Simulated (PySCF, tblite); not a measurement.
# C4H4O2: Lewis adducts, NMR shifts, part 2 of 3

tblite 0.8.0 and PySCF 2.14.0. Atoms count from 0. Earlier steps stand in the parts before.

### Step 12. Single point (C₄H₅O₂−, O=C1CC[C@H]1[O-], multiplicity 1): wB97X-D3(BJ)/ma-def2-TZVP in dichloromethane

Geometry: PBE0-D3(BJ)/ma-def2-SVP.

The job: settings as JSON, then the geometry in Å.

```
{"job": {"kind": "sp", "xc": "wB97X", "basis": "ma-def2-TZVP", "d3": "d3bj", "grid": 2, "solvent": "dichloromethane"}, "charge": -1, "multiplicity": 1}
O      2.334211     0.251129     0.276360
C      1.133718     0.132241     0.351244
C      0.009444     0.919389    -0.359568
C     -0.841503    -0.352014    -0.249985
C      0.140683    -0.930367     0.891480
O      0.371252    -2.178819     1.094683
H     -0.358802     1.778391     0.224679
H      0.285071     1.271136    -1.366026
H     -0.755669    -0.980785    -1.150897
H     -1.901154    -0.249916     0.030922
H     -0.240313    -0.315747     1.801845
```

Standard output:

```text
final grid: 94112 points
cycle   1  E = -306.1715693826  dE = -4.075e-03  |g| = 5.131e-02  |ddm| = 3.071e+00
cycle   2  E = -306.1718450213  dE = -2.756e-04  |g| = 5.747e-02  |ddm| = 6.087e-01
cycle   3  E = -306.1724123545  dE = -5.673e-04  |g| = 7.588e-03  |ddm| = 1.239e-01
cycle   4  E = -306.1724522570  dE = -3.990e-05  |g| = 4.389e-03  |ddm| = 1.714e-01
cycle   5  E = -306.1724602048  dE = -7.948e-06  |g| = 1.177e-03  |ddm| = 5.276e-02
cycle   6  E = -306.1724607438  dE = -5.389e-07  |g| = 5.970e-04  |ddm| = 5.211e-03
cycle   7  E = -306.1724608900  dE = -1.462e-07  |g| = 1.657e-04  |ddm| = 5.096e-03
cycle   8  E = -306.1724609200  dE = -2.997e-08  |g| = 5.741e-05  |ddm| = 3.974e-03
cycle   9  E = -306.1724609238  dE = -3.822e-09  |g| = 2.547e-05  |ddm| = 8.031e-04
converged SCF energy = -306.1724609238
```

Run time: 15 s. Hardware: 1 thread of Arm Neoverse V2, shared host; peak memory 1.2 GiB.

### Step 13. Single point (C₄H₄O₂): wB97X-D3(BJ)/ma-def2-TZVP in dichloromethane

Geometry: PBE0-D3(BJ)/ma-def2-SVP.

The job: settings as JSON, then the geometry in Å.

```
{"job": {"kind": "sp", "xc": "wB97X", "basis": "ma-def2-TZVP", "d3": "d3bj", "grid": 2, "solvent": "dichloromethane"}, "charge": 0, "multiplicity": 1}
O      2.289808     0.494942     0.524942
C      1.161968     0.203484     0.281090
C      0.000581     0.868773    -0.470754
C     -0.918835    -0.324491    -0.134011
C      0.232892    -1.020285     0.605378
O      0.368177    -2.054189     1.178988
H     -0.287829     1.839887    -0.041493
H      0.220899     1.015232    -1.539079
H     -1.292782    -0.905708    -0.990187
H     -1.768707    -0.100567     0.528459
```

Standard output:

```text
final grid: 88736 points
cycle   1  E = -305.4602459929  dE = -1.228e-03  |g| = 4.821e-02  |ddm| = 2.446e-01
cycle   2  E = -305.4600330519  dE =  2.129e-04  |g| = 6.417e-02  |ddm| = 1.056e-01
cycle   3  E = -305.4607322093  dE = -6.992e-04  |g| = 4.462e-03  |ddm| = 3.416e-02
cycle   4  E = -305.4607447032  dE = -1.249e-05  |g| = 1.345e-03  |ddm| = 3.094e-02
cycle   5  E = -305.4607454110  dE = -7.078e-07  |g| = 3.944e-04  |ddm| = 3.827e-03
cycle   6  E = -305.4607454771  dE = -6.608e-08  |g| = 8.293e-05  |ddm| = 1.129e-03
cycle   7  E = -305.4607454825  dE = -5.434e-09  |g| = 1.590e-05  |ddm| = 7.139e-04
converged SCF energy = -305.4607454825
```

It took 11 s on 1 thread of Arm Neoverse V2, shared host; peak memory 1.1 GiB.

### Step 14. Geometry optimisation with GFN2-xTB

This step treats C5H7O2−, `C[C@@]1([O-])CCC1=O`.

The job: settings as JSON, then the geometry in Å.

```
{"job": {"kind": "relax", "xc": "GFN2-xTB", "basis": "xTB"}, "charge": -1, "multiplicity": 1}
O      2.306100     0.488800     0.519700
C      1.151200     0.212100     0.258100
C      0.018000     0.861200    -0.467600
C     -0.921300    -0.309900    -0.154600
C      0.229700    -1.024100     0.616700
O      0.357200    -2.055900     1.170200
H     -0.287400     1.845700    -0.052500
H      0.232300     1.024200    -1.534100
H     -1.283800    -0.912500    -0.991400
H     -1.778100    -0.103200     0.533800
C      0.127400    -0.527000     2.045300
H      0.252700     0.574800     2.090800
H     -0.869800    -0.779000     2.498600
H      0.933300    -0.995700     2.667000
```

Standard output:

```text
step      E/eV     max force
  0    -609.95487   16.861
  1    -611.87468    6.548
  2    -612.58655    4.230
  3    -613.27597    2.140
  4    -613.42989    1.414
  5    -613.57812    1.381
  6    -613.68457    0.658
  7    -613.73241    0.536
  8    -613.76438    0.457
  9    -613.78079    0.329
 10    -613.79250    0.262
 11    -613.79991    0.230
 12    -613.80656    0.190
 13    -613.81297    0.254
 14    -613.81848    0.273
 15    -613.82327    0.196
 16    -613.82735    0.197
 17    -613.83047    0.199
 18    -613.83305    0.183
 19    -613.83562    0.164
 20    -613.83889    0.161
 21    -613.84366    0.227
 22    -613.85009    0.224
 23    -613.85727    0.348
 24    -613.86452    0.324
 25    -613.87138    0.298
 26    -613.87730    0.169
 27    -613.88072    0.531
 28    -613.88526    0.330
 29    -613.88915    0.151
 30    -613.89203    0.138
 31    -613.89342    0.112
 32    -613.89545    0.107
 33    -613.89650    0.090
 34    -613.89706    0.043
 35    -613.89735    0.044
 36    -613.89760    0.060
 37    -613.89787    0.059
 38    -613.89813    0.044
 39    -613.89842    0.048
 40    -613.89874    0.045
 41    -613.89904    0.069
 42    -613.89929    0.074
 43    -613.89951    0.059
 44    -613.89968    0.035
 45    -613.89982    0.025
 46    -613.89991    0.027
 47    -613.89998    0.021
 48    -613.90003    0.023
 49    -613.90009    0.016
 50    -613.90013    0.017
 51    -613.90018    0.016
 52    -613.90022    0.016
 53    -613.90026    0.021
 54    -613.90033    0.031
 55    -613.90042    0.033
 56    -613.90054    0.034
 57    -613.90068    0.035
 58    -613.90083    0.029
 59    -613.90097    0.032
 60    -613.90106    0.029
 61    -613.90112    0.025
 62    -613.90117    0.025
 63    -613.90123    0.028
 64    -613.90131    0.031
 65    -613.90139    0.023
 66    -613.90143    0.016
 67    -613.90145    0.007
```

Relaxation path: (not every step is listed)

```
step  energy from step 0 (eV)  largest force (eV/Å)
   0                   0.0000               16.8605
   1                  -1.9198                6.5478
   2                  -2.6317                4.2302
   3                  -3.3211                2.1401
   4                  -3.4750                1.4144
   5                  -3.6232                1.3813
   6                  -3.7297                0.6584
   7                  -3.7775                0.5357
   8                  -3.8095                0.4571
  13                  -3.8581                0.2536
  18                  -3.8782                0.1827
  23                  -3.9024                0.3478
  28                  -3.9304                0.3301
  33                  -3.9416                0.0896
  38                  -3.9433                0.0436
  43                  -3.9446                0.0587
  48                  -3.9452                0.0228
  53                  -3.9454                0.0208
  58                  -3.9460                0.0290
  62                  -3.9463                0.0255
  63                  -3.9464                0.0282
  64                  -3.9464                0.0314
  65                  -3.9465                0.0229
  66                  -3.9466                0.0159
  67                  -3.9466                0.0073
```

Distances of close pairs at the start and the end, largest changes first:

| bond | before (Å) | after (Å) | change (Å) |
| --- | --- | --- | --- |
| C4–O5 | 1.178 | 1.294 | +0.116 |
| C3–C4 | 1.559 | 1.618 | +0.059 |
| C4–C10 | 1.516 | 1.568 | +0.052 |
| C10–H12 | 1.124 | 1.089 | -0.035 |
| C1–C2 | 1.494 | 1.529 | +0.035 |
| C10–H13 | 1.121 | 1.088 | -0.033 |
| C3–H9 | 1.118 | 1.090 | -0.028 |
| C1–C4 | 1.583 | 1.563 | -0.020 |

The end geometry stands in the next job.

### Step 15. Harmonic vibrations with GFN2-xTB

The job: settings as JSON, then the geometry in Å.

```
{"job": {"kind": "ir", "xc": "GFN2-xTB", "basis": "xTB"}, "charge": -1, "multiplicity": 1}
O      2.403409     0.231967    -0.041922
C      1.211207     0.139690     0.168774
C      0.060279     0.864098    -0.529263
C     -0.889734    -0.249785    -0.093605
C      0.259666    -0.904495     0.838584
O      0.560017    -2.149587     0.656877
H     -0.148211     1.829783    -0.062410
H      0.181238     1.017027    -1.604993
H     -1.153043    -0.928215    -0.902228
H     -1.792113     0.072727     0.426663
C     -0.011876    -0.471942     2.321369
H     -0.230468     0.593728     2.395459
H     -0.852710    -1.044671     2.710597
H      0.869864    -0.700857     2.916058
```

Standard output:

```text
mode    cm-1     km/mol
  1      56.1      1.39
  2     141.9     23.17
  3     187.8      0.07
  4     295.0      3.58
  5     328.7      2.26
  6     404.2     20.16
  7     470.5      2.20
  8     550.9     18.09
  9     643.5     18.49
 10     710.8      3.77
 11     754.5     33.39
 12     782.5      7.06
 13     819.1     24.74
 14     978.8     42.58
 15     980.8     17.88
 16     994.9     53.46
 17    1022.9     47.84
 18    1059.9     27.02
 19    1070.2     48.11
 20    1176.7     10.00
 21    1179.9      5.92
 22    1200.4      1.43
 23    1308.9    333.50
 24    1340.7      3.00
 25    1447.8      4.49
 26    1475.7      4.31
 27    1492.7      1.31
 28    1506.6      0.59
 29    1750.9    537.60
 30    2921.7     57.59
 31    2941.0     84.43
 32    2956.9     72.94
 33    2970.0    129.50
 34    2995.0     83.62
 35    3010.6     74.78
 36    3020.1     55.04
ZPE 280.815  H(298)-E 302.318  G(298)-E 199.515 kJ/mol  S 344.80 J/(mol K)
```

The strongest bands and the atoms that carry them (share of the mass-weighted mode):

```
cm⁻¹  km/mol                      atoms
1309   333.5           C4 59 %, O5 34 %
1751   537.6           C1 64 %, O0 35 %
2922    57.6           H7 67 %, H6 21 %
2941    84.4  H6 56 %, H7 26 %, H9 13 %
2957    72.9           H9 70 %, H6 14 %
2970   129.5                   H11 84 %
2995    83.6                   H12 91 %
3011    74.8                    H8 92 %
```

### Step 16. Relaxing the molecule at PBE0-D3(BJ)/ma-def2-SVP

This step treats C5H7O2−, `C[C@@]1([O-])CCC1=O`.

Settings changed since step 15:

```diff
@@ -1,2 +1,2 @@
-{"job": {"kind": "ir", "xc": "GFN2-xTB", "basis": "xTB"}, "charge": -1, "multiplicity": 1}
+{"job": {"xc": "PBE0", "basis": "ma-def2-SVP", "d3": "d3bj", "grid": 1, "kind": "geom"}, "charge": -1, "multiplicity": 1}
 O      2.403409     0.231967    -0.041922
```

Standard output:

```text
step   0  E = -344.55421054  max force = 0.014443
step   1  E = -344.55638349  max force = 0.007089
step   2  E = -344.55704234  max force = 0.003371
step   3  E = -344.55717066  max force = 0.001570
step   4  E = -344.55707289  max force = 0.003320
step   5  E = -344.55716247  max force = 0.002145
step   6  E = -344.55719344  max force = 0.000177
step   7  E = -344.55719411  max force = 0.000230
optimisation converged
```

Wall time 82 s (1 thread of Arm Neoverse V2, shared host); peak memory 0.65 GiB.

Step by step: (the energy doesn't fall at every step)

| step | energy from step 0 (eV) | largest force component (eV/Å) |
| --- | --- | --- |
| 0 | 0.0000 | 0.7427 |
| 1 | -0.0591 | 0.3645 |
| 2 | -0.0771 | 0.1733 |
| 3 | -0.0805 | 0.0807 |
| 4 | -0.0779 | 0.1707 |
| 5 | -0.0803 | 0.1103 |
| 6 | -0.0812 | 0.0091 |
| 7 | -0.0812 | 0.0118 |

Distances of close pairs at the start and the end, largest changes first:

```
   bond  before (Å)  after (Å)  change (Å)
C10–H11       1.090      1.107      +0.017
C10–H12       1.089      1.103      +0.014
C10–H13       1.088      1.102      +0.014
  C1–C4       1.563      1.577      +0.014
  C3–H8       1.088      1.100      +0.012
  C3–H9       1.090      1.102      +0.012
  C2–H6       1.093      1.104      +0.011
  C2–H7       1.093      1.102      +0.009
```

The final coordinates are the input of the step that follows.

| at the end point | value |
| --- | --- |
| point group (found at 0.08 Å tolerance) | C1 |
| rotational constants (GHz, main isotopes) | 3.529, 2.669, 2.199 |

### Step 17. Harmonic vibrations (C₅H₇O₂−, C[C@@]1([O-])CCC1=O, multiplicity 1): PBE0-D3(BJ)/ma-def2-SVP

The job: settings as JSON, then the geometry in Å.

```
{"job": {"xc": "PBE0", "basis": "ma-def2-SVP", "d3": "d3bj", "grid": 2, "kind": "hessian"}, "charge": -1, "multiplicity": 1}
O      2.346539     0.018062    -0.265861
C      1.182662     0.022423     0.053026
C      0.014389     0.871456    -0.473887
C     -0.918215    -0.280595    -0.075266
C      0.229572    -0.958692     0.838125
O      0.416234    -2.242461     0.819971
H     -0.123109     1.793729     0.116275
H      0.089396     1.144489    -1.539137
H     -1.128452    -0.957242    -0.916637
H     -1.856933    -0.020329     0.440612
C      0.085922    -0.358805     2.276100
H     -0.095070     0.732872     2.315150
H     -0.759515    -0.878444     2.758160
H      1.001012    -0.590297     2.844470
```

Standard output:

```text
coarse grid: 11944 points
cycle   1  E = -344.2142109377  dE =  9.523e-01  |g| = 1.117e+00  |ddm| = 6.279e+00
cycle   2  E = -339.0793837081  dE =  5.135e+00  |g| = 3.356e+00  |ddm| = 2.596e+03
cycle   3  E = -344.2893695558  dE = -5.210e+00  |g| = 9.157e-01  |ddm| = 2.595e+03
cycle   4  E = -344.4721264630  dE = -1.828e-01  |g| = 2.678e-01  |ddm| = 2.279e+00
cycle   5  E = -344.4861714229  dE = -1.404e-02  |g| = 1.767e-01  |ddm| = 2.093e+00
cycle   6  E = -344.4929247277  dE = -6.753e-03  |g| = 3.517e-02  |ddm| = 1.220e+00
cycle   7  E = -344.4931942872  dE = -2.696e-04  |g| = 8.657e-03  |ddm| = 1.235e-01
cycle   8  E = -344.4932111701  dE = -1.688e-05  |g| = 3.349e-03  |ddm| = 3.317e-02
cycle   9  E = -344.4932134972  dE = -2.327e-06  |g| = 8.434e-04  |ddm| = 1.587e-02
final grid: 116064 points
cycle  10  E = -344.5572215418  dE = -1.363e-05  |g| = 1.332e-02  |ddm| = 1.707e-01
cycle  11  E = -344.5571099140  dE =  1.116e-04  |g| = 2.722e-02  |ddm| = 1.367e-01
cycle  12  E = -344.5572564757  dE = -1.466e-04  |g| = 1.448e-03  |ddm| = 1.139e-01
cycle  13  E = -344.5572569462  dE = -4.705e-07  |g| = 2.623e-04  |ddm| = 7.305e-03
cycle  14  E = -344.5572569593  dE = -1.309e-08  |g| = 1.288e-04  |ddm| = 1.892e-03
cycle  15  E = -344.5572569623  dE = -2.992e-09  |g| = 4.874e-05  |ddm| = 1.447e-03
cycle  16  E = -344.5572569628  dE = -4.890e-10  |g| = 1.044e-05  |ddm| = 2.640e-04
cycle  17  E = -344.5572569628  dE = -2.672e-11  |g| = 3.022e-06  |ddm| = 1.272e-04
converged SCF energy = -344.5572569628

mode    cm-1
  1     105.7
  2     192.0
  3     251.9
  4     296.3
  5     327.0
  6     414.6
  7     480.2
  8     541.7
  9     683.3
 10     693.0
 11     755.1
 12     764.7
 13     800.1
 14     964.0
 15     968.9
 16    1006.8
 17    1038.3
 18    1055.5
 19    1120.8
 20    1171.7
 21    1182.3
 22    1204.6
 23    1310.1
 24    1388.5
 25    1406.4
 26    1430.8
 27    1446.2
 28    1453.2
 29    1850.2
 30    2998.8
 31    3051.7
 32    3064.1
 33    3098.5
 34    3118.3
 35    3134.6
 36    3144.5
ZPE 286.592  H(298)-E 307.328  G(298)-E 206.419 kJ/mol  S 338.45 J/(mol K)
```

Run time: 11 min. Hardware: 1 thread of Arm Neoverse V2, shared host; peak memory 2.3 GiB.

Zero-point energy 286.59 kJ/mol (xTB gave 280.81).

### Step 18. Single point (C5H7O2−, C[C@@]1([O-])CCC1=O, multiplicity 1): wB97X-D3(BJ)/ma-def2-TZVP

Geometry: PBE0-D3(BJ)/ma-def2-SVP.

Settings changed since step 17:

```diff
@@ -1,2 +1,2 @@
-{"job": {"xc": "PBE0", "basis": "ma-def2-SVP", "d3": "d3bj", "grid": 2, "kind": "hessian"}, "charge": -1, "multiplicity": 1}
+{"job": {"kind": "sp", "xc": "wB97X", "basis": "ma-def2-TZVP", "d3": "d3bj", "grid": 2}, "charge": -1, "multiplicity": 1}
 O      2.346539     0.018062    -0.265861
```

Standard output:

```text
coarse grid: 11944 points
cycle   1  E = -345.1401918727  dE =  1.258e+00  |g| = 1.217e+00  |ddm| = 3.111e+00
cycle   2  E = -344.1780295984  dE =  9.622e-01  |g| = 2.397e+00  |ddm| = 1.544e+03
cycle   3  E = -345.4153400212  dE = -1.237e+00  |g| = 3.628e-01  |ddm| = 1.531e+03
cycle   4  E = -345.4393517190  dE = -2.401e-02  |g| = 1.740e-01  |ddm| = 1.429e+00
cycle   5  E = -345.4448459139  dE = -5.494e-03  |g| = 3.004e-02  |ddm| = 7.832e+00
cycle   6  E = -345.4451369026  dE = -2.910e-04  |g| = 1.458e-02  |ddm| = 2.313e+00
cycle   7  E = -345.4452155167  dE = -7.861e-05  |g| = 3.703e-03  |ddm| = 9.603e-01
cycle   8  E = -345.4452303235  dE = -1.481e-05  |g| = 1.501e-03  |ddm| = 4.274e-01
cycle   9  E = -345.4452335635  dE = -3.240e-06  |g| = 6.219e-04  |ddm| = 1.433e-01
final grid: 116064 points
cycle  10  E = -345.4366236210  dE = -5.654e-05  |g| = 6.071e-03  |ddm| = 1.135e-01
cycle  11  E = -345.4366200350  dE =  3.586e-06  |g| = 7.755e-03  |ddm| = 2.220e-02
cycle  12  E = -345.4366300562  dE = -1.002e-05  |g| = 5.831e-04  |ddm| = 1.432e-02
cycle  13  E = -345.4366301857  dE = -1.295e-07  |g| = 2.447e-04  |ddm| = 6.103e-03
cycle  14  E = -345.4366302185  dE = -3.277e-08  |g| = 1.111e-04  |ddm| = 2.780e-03
cycle  15  E = -345.4366302317  dE = -1.318e-08  |g| = 6.718e-05  |ddm| = 3.030e-03
cycle  16  E = -345.4366302370  dE = -5.347e-09  |g| = 2.744e-05  |ddm| = 1.931e-03
converged SCF energy = -345.4366302370
```

It took 28 s on 1 thread of Arm Neoverse V2, shared host; peak memory 1.2 GiB.

### Step 19. Single point (C₅H₇O₂−, C[C@@]1([O-])CCC1=O, multiplicity 1): wB97X-D3(BJ)/ma-def2-TZVP in dichloromethane

Geometry: PBE0-D3(BJ)/ma-def2-SVP.

Settings changed since step 18:

```diff
@@ -1,2 +1,2 @@
-{"job": {"kind": "sp", "xc": "wB97X", "basis": "ma-def2-TZVP", "d3": "d3bj", "grid": 2}, "charge": -1, "multiplicity": 1}
+{"job": {"kind": "sp", "xc": "wB97X", "basis": "ma-def2-TZVP", "d3": "d3bj", "grid": 2, "solvent": "dichloromethane"}, "charge": -1, "multiplicity": 1}
 O      2.346539     0.018062    -0.265861
```

Standard output:

```text
final grid: 116064 points
cycle   1  E = -345.5279189175  dE = -4.622e-03  |g| = 5.350e-02  |ddm| = 2.199e+00
cycle   2  E = -345.5282231707  dE = -3.043e-04  |g| = 5.976e-02  |ddm| = 7.659e-01
cycle   3  E = -345.5288375512  dE = -6.144e-04  |g| = 7.923e-03  |ddm| = 1.018e-01
cycle   4  E = -345.5288791663  dE = -4.162e-05  |g| = 4.560e-03  |ddm| = 1.695e-01
cycle   5  E = -345.5288884507  dE = -9.284e-06  |g| = 1.304e-03  |ddm| = 6.066e-02
cycle   6  E = -345.5288893012  dE = -8.506e-07  |g| = 6.816e-04  |ddm| = 7.532e-03
cycle   7  E = -345.5288895280  dE = -2.268e-07  |g| = 2.549e-04  |ddm| = 6.084e-03
cycle   8  E = -345.5288896214  dE = -9.336e-08  |g| = 1.045e-04  |ddm| = 5.643e-03
cycle   9  E = -345.5288896397  dE = -1.836e-08  |g| = 4.870e-05  |ddm| = 8.542e-04
cycle  10  E = -345.5288896438  dE = -4.013e-09  |g| = 1.986e-05  |ddm| = 4.143e-04
converged SCF energy = -345.5288896438
```

Run time: 28 s. Hardware: 1 thread of Arm Neoverse V2, shared host; peak memory 1.5 GiB.

### Step 20. Lewis adducts: wB97X-D3(BJ)/ma-def2-TZVP

This step combines the energies above: geometries from PBE0-D3(BJ)/ma-def2-SVP, zero-point and thermal terms from PBE0-D3(BJ)/ma-def2-SVP.

The job: settings as JSON, then the geometry in Å.

```
{"job": {"kind": "la", "atoms": [4], "partners": ["H-", "CH3-"], "geom": {"xc": "PBE0", "basis": "ma-def2-SVP", "d3": "d3bj", "grid": 1}, "hess": 1, "level": {"xc": "wB97X", "basis": "ma-def2-TZVP", "d3": "d3bj", "solvents": ["dichloromethane"]}}, "charge": 0, "multiplicity": 1}
O      2.289808     0.494942     0.524942
C      1.161968     0.203484     0.281090
C      0.000581     0.868773    -0.470754
C     -0.918835    -0.324491    -0.134011
C      0.232892    -1.020285     0.605378
O      0.368177    -2.054189     1.178988
H     -0.287829     1.839887    -0.041493
H      0.220899     1.015232    -1.539079
H     -1.292782    -0.905708    -0.990187
H     -1.768707    -0.100567     0.528459
```

Output (the driver's rows laid out field by field):

```text
Lewis adducts, wB97X-D3(BJ)/ma-def2-TZVP // PBE0-D3(BJ)/ma-def2-SVP

row 1
  formula                 C4H5O2
  charge                  -1
  multiplicity            1
  smiles                  O=C1CC[C@H]1[O-]
  kept                    yes
  pieces                  1
  point_group             C1
  partner                 H-
  start_atom              4
  bound_to                4 C 1.163
  nearest                 4 C 1.163
  parent_bonds_kept       yes
  electronic              234.7
  enthalpy                217.79
  free_energy             187.18
  solution                dichloromethane 141.82
  partner_charge          -0.0

row 2
  formula                 C5H7O2
  charge                  -1
  multiplicity            1
  smiles                  C[C@@]1([O-])CCC1=O
  kept                    yes
  pieces                  1
  point_group             C1
  partner                 CH3-
  start_atom              4
  bound_to                4 C 1.565
  nearest                 4 C 1.565
  parent_bonds_kept       yes
  electronic              292.05
  enthalpy                277.1
  free_energy             229.14
  solution                dichloromethane 224.43
  partner_charge          -0.114
```

Wall time 24 min (1 thread of Arm Neoverse V2, shared host).

Some single points behind these values are not shown above.

Energy given off on binding (kJ/mol, gas phase, 298 K for the thermal columns):

```csv
partner,nearest atom,electronic,enthalpy,free energy
H-,"C4, 1.16 Å",234.7,217.8,187.2
CH3-,"C4, 1.56 Å",292.1,277.1,229.1
```

Enthalpies in a continuum (kJ/mol, same sign): dichloromethane: H- 141.8, CH3- 224.4.

[end of part 2 of 3]
